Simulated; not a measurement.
# ScGa2S3: a trial structure relaxed, part 3 of 4

Aim: relax ScGa2S3 from this start, CsAu3S2 type (P-3m1, No. 164), and see where it ends.

DFT PBE, scalar-relativistic, plane waves, PAW. Earlier steps stand in the parts before.

### 4 Rough relaxation on the coarse mesh

input.yaml reads:

```yaml
crystal:
  lattice:
    - [6.4958645716, 0.0, 0.0]
    - [-3.2479322858, 5.6255837385, 0.0]
    - [0.0, 0.0, 3.3431755391]
  atoms:
    - { symbol: Sc, position: [0.0, 0.0, 0.5] }
    - { symbol: Ga, position: [0.6666666667, 0.3333333333, 0.5] }
    - { symbol: Ga, position: [0.3333333333, 0.6666666667, 0.5] }
    - { symbol: S, position: [0.5, 0.0, 0.0] }
    - { symbol: S, position: [0.0, 0.5, 0.0] }
    - { symbol: S, position: [0.5, 0.5, 0.0] }
basis:
  ecutwfc: 420
kpoints:
  mp_grid: { grid: [3, 3, 6] }
hamiltonian:
  xc: pbe
scf:
  occupations: { method: gaussian, width: 0.1 }
  lower_state_search: "off"
output:
  forces: true
  stress: true
  eigenvalues: true
relax:
  adjacent_minimum: "off"
  f_tol: 0.04
  max_steps: 70
  cell: { stress_tol: 0.4 }
```

Run with:

```bash
$ dft run input.yaml --threads 1 --pin off --max-ram 2560MiB --backend cpu --events-out ev --progress --plain --runs-dir out
```

Output:

```text
Warning: RAYON_NUM_THREADS=1 ignored (pool sized by the plan → 1); use --threads N
Engine: dft, x86_64-unknown-linux-gnu
Pseudopotentials: kind: paw
Pseudopotential: Sc, paw, valence charge 11, recommended cutoff 420 eV (normal), Sc.paw
Pseudopotential: Ga, paw, valence charge 13, recommended cutoff 420 eV (normal), Ga.paw
Pseudopotential: S, paw, valence charge 6, recommended cutoff 420 eV (normal), S.paw
Functional definition: PBE
  parameter kappa = 0.804
  parameter beta = 0.06672455060314922
  exchange = pbe_x(kappa = kappa, mu = beta*pi^2/3)
  correlation = pbe_c(beta = beta)
Crystal: 6 atoms, lattice volume = 122.170 Å³
Basis set: ecut = 420 eV, 2399 PW (Γ), exchange–correlation on 90×90×48 points (8 copies of the dense FFT grid, shifted against one another)
Bands: 34, of which v1, the nominal top of the filled ones, is band 28 counted from 1 (27 counted from 0)
Symmetry: 24 space group operations
Space group: P6/mmm (ITA 191), of the structure as read, at distance tolerance 5.0e-5 Å
k-points: 12 of 54
Non-local potential: Sc, projectors of the file, l = 0: 3, l = 1: 2, l = 2: 3, l = 3: 1
Non-local potential: Ga, projectors of the file, l = 0: 2, l = 1: 2, l = 2: 3, l = 3: 1
Non-local potential: S, projectors of the file, l = 0: 2, l = 1: 2, l = 2: 2
PAW form: soft (Blöchl's): semilocal exchange-correlation on the pseudo side does not see the compensation charge
PAW one-centre angular grid: Sc, 590 points (default); XC on 64 Gauss nodes
PAW one-centre angular grid: Ga, 590 points (default); XC on 64 Gauss nodes
PAW one-centre angular grid: S, 110 points (default); XC on 64 Gauss nodes
Initial density: superposition of atomic densities (neutral atoms: chi_scale 0, normalization atom), corrected by the library's trained network
Initial wavefunctions: pseudopotential atomic-orbital guess
Functional: x = pbe(κ = 0.804, μ = 0.2195149727645171), c = pbe(β = 0.06672455060314922)
SCF iter   1: F=—  HF=-12408.691839 eV  |F-HF|=—  |Δ(HF+E_count)|=         —  Δρ=6.11e-3  dr2=1.31e-1  ethr=1.77e-3  ⟨swp⟩=5.7  Hψ=1712  notcnv=0
preconditioner: auto → Kerker (q_TF=auto, 2.388 Å⁻¹)  [metal: Δε(μ)=0.054 eV  Ē_g=10.846 eV  σ=0.100 eV  W_gap=0.30  n_scr=32 (ndim 8)  ℏωp=23.0 eV  f_vac=0.000  D(μ)=5.36/eV (n_scr^D=44)]
SCF iter   2: F=—  HF=-12408.685676 eV  |F-HF|=—  |Δ(HF+E_count)|=   6.16e-3  Δρ=3.49e-3  dr2=4.40e-2  ethr=2.37e-4  ⟨swp⟩=1.0  Hψ=504  notcnv=0
SCF iter   3: F=—  HF=-12408.683999 eV  |F-HF|=—  |Δ(HF+E_count)|=   1.68e-3  Δρ=8.29e-4  dr2=1.00e-3  ethr=8.00e-5  ⟨swp⟩=1.1  Hψ=401  notcnv=0
SCF iter   4: F=—  HF=-12408.684140 eV  |F-HF|=—  |Δ(HF+E_count)|=   1.42e-4  Δρ=4.32e-4  dr2=2.13e-4  ethr=1.82e-6  ⟨swp⟩=2.1  Hψ=695  notcnv=0
SCF iter   5: F=—  HF=-12408.684040 eV  |F-HF|=—  |Δ(HF+E_count)|=   1.01e-4  Δρ=2.29e-4  dr2=1.73e-4  ethr=3.87e-7  ⟨swp⟩=2.0  Hψ=665  notcnv=0
SCF iter   6: F=—  HF=-12408.684041 eV  |F-HF|=—  |Δ(HF+E_count)|=   7.49e-7  Δρ=6.44e-5  dr2=1.07e-5  ethr=3.14e-7  ⟨swp⟩=1.8  Hψ=527  notcnv=0
SCF iter   7: F=—  HF=-12408.684182 eV  |F-HF|=—  |Δ(HF+E_count)|=   1.41e-4  Δρ=1.33e-5  dr2=3.64e-7  ethr=1.95e-8  ⟨swp⟩=1.7  Hψ=423  notcnv=0
SCF iter   8: F=-12408.684182 eV  HF=-12408.684182 eV  |F-HF|=1.34e-9  |Δ(HF+E_count)|=   9.58e-8  Δρ=3.24e-6  dr2=1.26e-8  ethr=1.82e-10  ⟨swp⟩=6.2  Hψ=1429  notcnv=0
SCF 1 converged in 8 iterations: F = -12408.684182 eV  dr2 = 1.26e-8
relax step   1: F+E_penalty+E_count = -12408.68418180 eV  Δ(F+E_penalty+E_count) = +0.000e0 eV  max|allowed force component| = 3.701e-17 eV/Å  Δτ_max = 0.0000 Å  P = +0.152 GPa  Ω = 122.170 Å³  (8 SCF iters, dr2 threshold 1.00e-7 eV, accepted)
Crystal: 6 atoms, lattice volume = 123.273 Å³
Basis set: ecut = 420 eV, 2435 PW (Γ), exchange–correlation on 90×90×48 points (8 copies of the dense FFT grid, shifted against one another)
Initial density: handed on by an earlier stage of this run
Initial wavefunctions: those handed on with the density
iter 1 solved again at ethr=5.96e-5 eV; its pass at ethr=3.10e-3 eV (dr2=3.28e-2 eV) is discarded
SCF iter   1: F=—  HF=-12408.694505 eV  |F-HF|=—  |Δ(HF+E_count)|=         —  Δρ=4.12e-3  dr2=3.29e-2  ethr=5.96e-5  ⟨swp⟩=2.0  Hψ=2102  notcnv=0
preconditioner: auto → Kerker (q_TF=auto, 2.385 Å⁻¹)  [metal: Δε(μ)=0.028 eV  Ē_g=10.756 eV  σ=0.100 eV  W_gap=0.15  n_scr=32 (ndim 8)  ℏωp=22.9 eV  f_vac=0.000  D(μ)=4.94/eV (n_scr^D=32)]
SCF iter   2: F=—  HF=-12408.691169 eV  |F-HF|=—  |Δ(HF+E_count)|=   3.34e-3  Δρ=2.29e-3  dr2=1.18e-2  ethr=5.96e-5  ⟨swp⟩=1.0  Hψ=408  notcnv=0
SCF iter   3: F=—  HF=-12408.689327 eV  |F-HF|=—  |Δ(HF+E_count)|=   1.84e-3  Δρ=4.59e-4  dr2=4.09e-4  ethr=2.14e-5  ⟨swp⟩=1.8  Hψ=419  notcnv=0
SCF iter   4: F=—  HF=-12408.689394 eV  |F-HF|=—  |Δ(HF+E_count)|=   6.68e-5  Δρ=2.83e-4  dr2=9.65e-5  ethr=7.44e-7  ⟨swp⟩=2.0  Hψ=682  notcnv=0
SCF iter   5: F=—  HF=-12408.689328 eV  |F-HF|=—  |Δ(HF+E_count)|=   6.65e-5  Δρ=9.47e-5  dr2=1.46e-5  ethr=1.75e-7  ⟨swp⟩=2.2  Hψ=709  notcnv=0
SCF iter   6: F=—  HF=-12408.689331 eV  |F-HF|=—  |Δ(HF+E_count)|=   3.38e-6  Δρ=2.48e-5  dr2=1.17e-6  ethr=2.65e-8  ⟨swp⟩=2.0  Hψ=686  notcnv=0
SCF iter   7: F=-12408.689332 eV  HF=-12408.689332 eV  |F-HF|=3.99e-9  |Δ(HF+E_count)|=   4.46e-7  Δρ=7.72e-6  dr2=6.23e-8  ethr=1.09e-9  ⟨swp⟩=5.0  Hψ=1752  notcnv=0
SCF 2 converged in 7 iterations: F = -12408.689332 eV  dr2 = 6.23e-8
relax step   2: F+E_penalty+E_count = -12408.68933156 eV  Δ(F+E_penalty+E_count) = -5.150e-3 eV  max|allowed force component| = 4.048e-18 eV/Å  Δτ_max = 0.0000 Å  P = +0.075 GPa  Ω = 123.273 Å³  energy of the carried Pulay correction = -2.538e-4 eV  (7 SCF iters, dr2 threshold 6.00e-7 eV, accepted)
Crystal: 6 atoms, lattice volume = 122.857 Å³
Basis set: ecut = 420 eV, 2387 PW (Γ), exchange–correlation on 90×90×48 points (8 copies of the dense FFT grid, shifted against one another)
iter 1 solved again at ethr=8.00e-6 eV; its pass at ethr=3.10e-3 eV (dr2=4.40e-3 eV) is discarded
SCF iter   1: F=—  HF=-12408.709209 eV  |F-HF|=—  |Δ(HF+E_count)|=         —  Δρ=1.88e-3  dr2=3.91e-3  ethr=8.00e-6  ⟨swp⟩=1.8  Hψ=2072  notcnv=0
preconditioner: auto → Kerker (q_TF=auto, 2.386 Å⁻¹)  [metal: Δε(μ)=0.027 eV  Ē_g=10.807 eV  σ=0.100 eV  W_gap=0.15  n_scr=32 (ndim 8)  ℏωp=23.0 eV  f_vac=0.000  D(μ)=6.47/eV (n_scr^D=68)]
SCF iter   2: F=—  HF=-12408.708569 eV  |F-HF|=—  |Δ(HF+E_count)|=   6.40e-4  Δρ=9.91e-4  dr2=1.29e-3  ethr=7.11e-6  ⟨swp⟩=1.0  Hψ=408  notcnv=0
SCF iter   3: F=—  HF=-12408.708288 eV  |F-HF|=—  |Δ(HF+E_count)|=   2.81e-4  Δρ=1.63e-4  dr2=5.94e-5  ethr=2.35e-6  ⟨swp⟩=1.8  Hψ=418  notcnv=0
SCF iter   4: F=—  HF=-12408.708411 eV  |F-HF|=—  |Δ(HF+E_count)|=   1.23e-4  Δρ=5.90e-5  dr2=4.29e-6  ethr=1.08e-7  ⟨swp⟩=2.3  Hψ=681  notcnv=0
SCF iter   5: F=—  HF=-12408.708412 eV  |F-HF|=—  |Δ(HF+E_count)|=   1.48e-6  Δρ=3.68e-5  dr2=1.09e-6  ethr=7.80e-9  ⟨swp⟩=2.0  Hψ=682  notcnv=0
SCF iter   6: F=-12408.708411 eV  HF=-12408.708411 eV  |F-HF|=3.01e-8  |Δ(HF+E_count)|=   1.14e-6  Δρ=8.83e-6  dr2=1.26e-7  ethr=1.09e-9  ⟨swp⟩=5.7  Hψ=1691  notcnv=0
SCF 3 converged in 6 iterations: F = -12408.708411 eV  dr2 = 1.26e-7
relax step   3: F+E_penalty+E_count = -12408.70841120 eV  Δ(F+E_penalty+E_count) = -1.908e-2 eV  max|allowed force component| = 4.973e-17 eV/Å  Δτ_max = 0.0000 Å  P = -0.020 GPa  Ω = 122.857 Å³  energy of the carried Pulay correction = -1.538e-4 eV  (6 SCF iters, dr2 threshold 6.00e-7 eV, accepted)
Initial wavefunctions: pseudopotential atomic-orbital guess (no wavefunctions were taken with the density)
iter 1 solved again at ethr=2.38e-7 eV; its pass at ethr=3.10e-3 eV (dr2=1.31e-4 eV) is discarded
SCF iter   1: F=—  HF=-12408.707733 eV  |F-HF|=—  |Δ(HF+E_count)|=         —  Δρ=2.22e-4  dr2=1.38e-6  ethr=2.38e-7  ⟨swp⟩=2.6  Hψ=2577  notcnv=0
preconditioner: auto → Kerker (q_TF=auto, 2.386 Å⁻¹)  [metal: Δε(μ)=0.041 eV  Ē_g=10.803 eV  σ=0.100 eV  W_gap=0.23  n_scr=32 (ndim 8)  ℏωp=23.0 eV  f_vac=0.000  D(μ)=6.21/eV (n_scr^D=68)]
SCF iter   2: F=—  HF=-12408.708355 eV  |F-HF|=—  |Δ(HF+E_count)|=   6.22e-4  Δρ=1.13e-4  dr2=4.02e-7  ethr=2.50e-9  ⟨swp⟩=2.2  Hψ=535  notcnv=0
SCF iter   3: F=—  HF=-12408.708525 eV  |F-HF|=—  |Δ(HF+E_count)|=   1.69e-4  Δρ=6.94e-6  dr2=2.21e-8  ethr=7.31e-10  ⟨swp⟩=2.4  Hψ=688  notcnv=0
SCF iter   4: F=—  HF=-12408.708525 eV  |F-HF|=—  |Δ(HF+E_count)|=   4.35e-7  Δρ=2.22e-6  dr2=6.01e-9  ethr=4.02e-11  ⟨swp⟩=2.0  Hψ=666  notcnv=0
iter 5 did not close the SCF: its close was put off for the readings that it lacked (scf_convergence_deferred on its scf_iter line)
SCF iter   5: F=-12408.708525 eV  HF=-12408.708525 eV  |F-HF|=5.32e-9  |Δ(HF+E_count)|=   9.81e-9  Δρ=1.23e-6  dr2=2.49e-9  ethr=1.09e-11  ⟨swp⟩=2.0  Hψ=556  notcnv=0
SCF iter   6: F=-12408.708525 eV  HF=-12408.708525 eV  |F-HF|=1.82e-12  |Δ(HF+E_count)|=   5.58e-9  Δρ=2.38e-7  dr2=1.05e-10  ethr=4.52e-12  ⟨swp⟩=2.2  Hψ=1304  notcnv=0
SCF 4 converged in 6 iterations: F = -12408.708525 eV  dr2 = 1.05e-10
relax step   4: F+E_penalty+E_count = -12408.70852515 eV  Δ(F+E_penalty+E_count) = -1.139e-4 eV  max|allowed force component| = 4.973e-17 eV/Å  Δτ_max = 0.0000 Å  P = -0.020 GPa  Ω = 122.857 Å³  stress off target by 3.38e-1 GPa  SCF on the basis re-selected at this cell (its energy is not comparable with the rows above)  (6 SCF iters)
basis re-selected at this cell: Δ(F+E_penalty+E_count) = -1.139e-4 eV, ΔP = +0.001 GPa vs the last step (what re-selecting the basis moved, of the pressure what is left beyond the Pulay correction that the steps carried, after the strain that the cell walked since its last selection, with what the two solves' SCF thresholds leave and, on support functions, any second-order correction that the steps lacked; it is no measure of the basis error at this ecutwfc). This SCF's stress stands 3.38e-1 GPa from its target on what of the cell is left free (relax.cell.stress_tol is 4.00e-1 GPa) and its largest allowed force component is 4.97e-17 eV/Å (relax.f_tol is 4.00e-2 eV/Å): within both
SCF converged after 6 iterations
Free energy (F): -12408.708525 eV
Harris-Foulkes:  -12408.708525 eV  (|F-HF|=1.82e-12)
Internal energy: -12408.677463 eV  (E = F + TS)
E sigma→0 (E₀):  -12408.692994 eV
Entropy (-TS):   -0.031062 eV (-5.177 meV/atom)
Fermi energy:    8.514519 eV
--- Per-component energies (eV) ---
  E_band       = -277.437448
  E_kinetic    = 809.627458
  E_local      = -5542.942134  (includes V_loc(G=0)·N_el)
  E_nonlocal   = 1021.778556
  E_hartree    = 2448.380913
  E_xc         = -532.313528
  E_vxc        = -505.508980  (∫ρ·V_xc dr)
  E_paw        = -6736.146163  (= ΣΔE_a)
  E_vpaw       = -957.153920  (= ΣTr[D̂ρ^β])
  E_aug_tail   = -0.000226  (compensation charges beyond the density's cutoff)
  E_ewald      = -3877.062337
  E_smearing   = -0.031062  (= −TS)
  E_closure    = -0.000000  (closes the sum)
  Σ components = -12408.708525   (vs F -12408.708525, Δ=0.00e0)
--- Forces (eV/Å), atoms counted from 1 ---
  atom   1  Sc     0.00000000    -0.00000000     0.00000000
  atom   2  Ga     0.00000000     0.00000000     0.00000000
  atom   3  Ga     0.00000000    -0.00000000    -0.00000000
  atom   4  S      0.00000000    -0.00000000     0.00000000
  atom   5  S     -0.00000000    -0.00000000     0.00000000
  atom   6  S      0.00000000     0.00000000    -0.00000000
  max |Σ_I F_I| component: 1.39e-17 eV/Å
--- Stress (GPa, compression-positive) ---
        0.139376       0.000000      -0.000000
        0.000000       0.139376      -0.000000
       -0.000000      -0.000000      -0.337793
  P = ⅓ Tr σ = -0.0197 GPa (-0.197 kbar)
--- Band table (eV; the first three rows and the last of 12) ---
  k-point 0: bands = ["-42.8310", "-21.5462", "-21.5462", "-21.0589", "-6.9274", "-6.8267", "-6.8267", "-6.7640", "-6.7110", "-6.7110", "-6.7046", "-6.7046", "-6.6863", "-6.6863", "-6.4336", "-4.5799", "-4.5799", "-0.7835", "3.0781", "3.0781", "5.7656", "6.4391", "6.5630", "6.5630", "6.9164", "7.0169", "7.4511", "7.4511", "8.5933", "8.5933", "8.6947", "9.8134", "9.8134", "11.9220"]
  k-point 1: bands = ["-42.8271", "-21.5420", "-21.5420", "-21.1022", "-6.8619", "-6.8619", "-6.8073", "-6.7253", "-6.7245", "-6.7245", "-6.7095", "-6.7095", "-6.7002", "-6.7002", "-6.2607", "-4.3154", "-4.3154", "-0.4510", "3.3495", "3.3739", "3.3739", "5.8417", "5.8417", "6.7341", "6.7341", "7.0660", "7.1635", "8.5565", "8.7053", "8.8457", "8.8457", "9.0414", "9.5623", "9.5623"]
  k-point 2: bands = ["-42.8193", "-21.5336", "-21.5336", "-21.1877", "-6.9403", "-6.9403", "-6.7524", "-6.7524", "-6.7256", "-6.7256", "-6.6940", "-6.6940", "-6.6757", "-6.6496", "-5.6640", "-3.7162", "-3.7162", "0.5243", "0.8866", "3.7671", "3.7671", "4.1138", "4.1138", "5.5208", "7.1379", "7.1379", "7.4893", "8.4901", "9.0713", "9.0713", "9.1917", "9.1917", "9.3998", "10.2686"]
  k-point 11: bands = ["-42.8154", "-21.5295", "-21.5295", "-21.2300", "-6.9842", "-6.8998", "-6.8998", "-6.7687", "-6.7323", "-6.7094", "-6.7094", "-6.6800", "-6.6212", "-6.6212", "-4.4192", "-4.4192", "-3.3683", "0.7120", "0.7120", "2.7665", "3.6900", "3.6900", "5.1313", "6.2938", "6.2938", "6.7318", "7.0333", "7.0333", "8.6717", "8.6717", "8.7572", "9.0004", "9.0004", "11.0337"]
--- Relaxed structure (3 steps of the walk, 3 accepted, 1 SCFs on fresh bases) ---
  F+E_penalty+E_count = -12408.70852515 eV   max|allowed force component| = 4.973e-17 eV/Å   (the final SCF, on the basis selected at the relaxed cell)
  cell:  # Å, volume = 122.8567 Å³
    - [6.558144103031875, -2.3532043660915854e-33, 1.6808602614939897e-34]
    - [-3.2790720515159375, 5.679519394904715, -1.7502224349129634e-34]
    - [-1.2976127001164333e-34, -5.406719583818472e-35, 3.298423082488399]
  atoms:
    - { symbol: Sc, position: [1.500419347162278e-34, 9.569214387419913e-36, 0.5] }
    - { symbol: Ga, position: [0.6666666666666667, 0.3333333333333333, 0.5] }
    - { symbol: Ga, position: [0.3333333333333333, 0.6666666666666667, 0.5] }
    - { symbol: S, position: [0.49999999999999994, -1.43241035240261e-35, 3.490472724096831e-35] }
    - { symbol: S, position: [2.7755575615628914e-17, 0.5, -3.9505350315709125e-35] }
    - { symbol: S, position: [0.5, 0.5, -8.5111526882705e-35] }
```

Wall time 18 s (1 thread of Intel Xeon at 2.70GHz, shared host); peak memory 0.44 GiB.

Step by step:

```
step  E - E(step 1) (eV/cell)  largest force component (eV/Å)  pressure (GPa)  volume (Å³)
   1                   0.0000                          0.0000            0.15       122.17
   2                  -0.0051                          0.0000            0.07       123.27
   3                  -0.0242                          0.0000           -0.02       122.86
   4                  -0.0243                          0.0000           -0.02       122.86
```

Step 1 is the start. Step 4 repeats the geometry before it on a plane-wave basis chosen anew for that cell, so its energy need not be comparable with the rows above.

|  | before | after | change |
| --- | --- | --- | --- |
| a (Å) | 6.496 | 6.558 | +1.0 % |
| b (Å) | 6.496 | 6.558 | +1.0 % |
| c (Å) | 3.343 | 3.298 | -1.3 % |
| volume (Å³/atom) | 20.36 | 20.48 | +0.6 % |
| shortest distance (Å) | 2.512 | 2.511 | -0.1 % |
| space group (0.01 Å) | P6/mmm | P6/mmm | same |

Forces and stress were held to the start's 24 operations: a distortion of lower symmetry was not tested.

(Part 3 of 4 ends here.)
